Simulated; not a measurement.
# Ca2Cu: the cost of one run

Method: DFT PBE, scalar-relativistic, plane waves, PAW.

### 1 The structure to begin with

It takes space group Fd-3m (No. 227, cubic). The conventional cell has a = 9.033 Å, b = 9.033 Å, c = 9.033 Å, α = 90.00°, β = 90.00°, γ = 90.00°. Ca (site symmetry -3m) has 6 Ca at 3.19 Å as nearest neighbours. Cu (site symmetry -43m) is surrounded by 12 Ca at 3.74 Å and 4 Cu at 3.91 Å.

As a file:

```
Ca Cu
1.0
     0.00000    4.51643    4.51643
     4.51643    0.00000    4.51643
     4.51643    4.51643    0.00000
Ca Cu
4 2
Direct
  0.62500 0.62500 0.62500
  0.12500 0.62500 0.62500
  0.62500 0.62500 0.12500
  0.62500 0.12500 0.62500
  0.00000 0.00000 0.00000
  0.25000 0.25000 0.25000
```

This is candidate A: cubic Laves (C15) type (Fd-3m, No. 227).

(A quick probe on a coarse mesh, which set the mesh and smearing, is not shown.)

### 3 The relaxation (candidate A)

input.yaml

```yaml
crystal:
  lattice:
    - [0.0, 4.5164291657, 4.5164291657]
    - [4.5164291657, 0.0, 4.5164291657]
    - [4.5164291657, 4.5164291657, 0.0]
  atoms:
    - { symbol: Ca, position: [0.625, 0.625, 0.625] }
    - { symbol: Ca, position: [0.125, 0.625, 0.625] }
    - { symbol: Ca, position: [0.625, 0.625, 0.125] }
    - { symbol: Ca, position: [0.625, 0.125, 0.625] }
    - { symbol: Cu, position: [0.0, 0.0, 0.0] }
    - { symbol: Cu, position: [0.25, 0.25, 0.25] }
basis:
  ecutwfc: 420
kpoints:
  mp_grid: { grid: [8, 8, 8] }
hamiltonian:
  xc: pbe
scf:
  occupations: { method: gaussian, width: 0.1 }
output:
  forces: true
  stress: true
  eigenvalues: true
relax:
  adjacent_minimum: "off"
  f_tol: 0.01
  max_steps: 80
  cell: { stress_tol: 0.05 }
```

On the command line:

```sh
> dft run input.yaml --threads 1 --pin off --max-ram 2560MiB --backend cpu --events-out ev --progress --plain --runs-dir out
```

Q: Estimate wall time and peak memory on 1 thread of AMD EPYC 7B13 (Zen 3), shared host.

About 47 s, with a peak of 0.61 GiB.
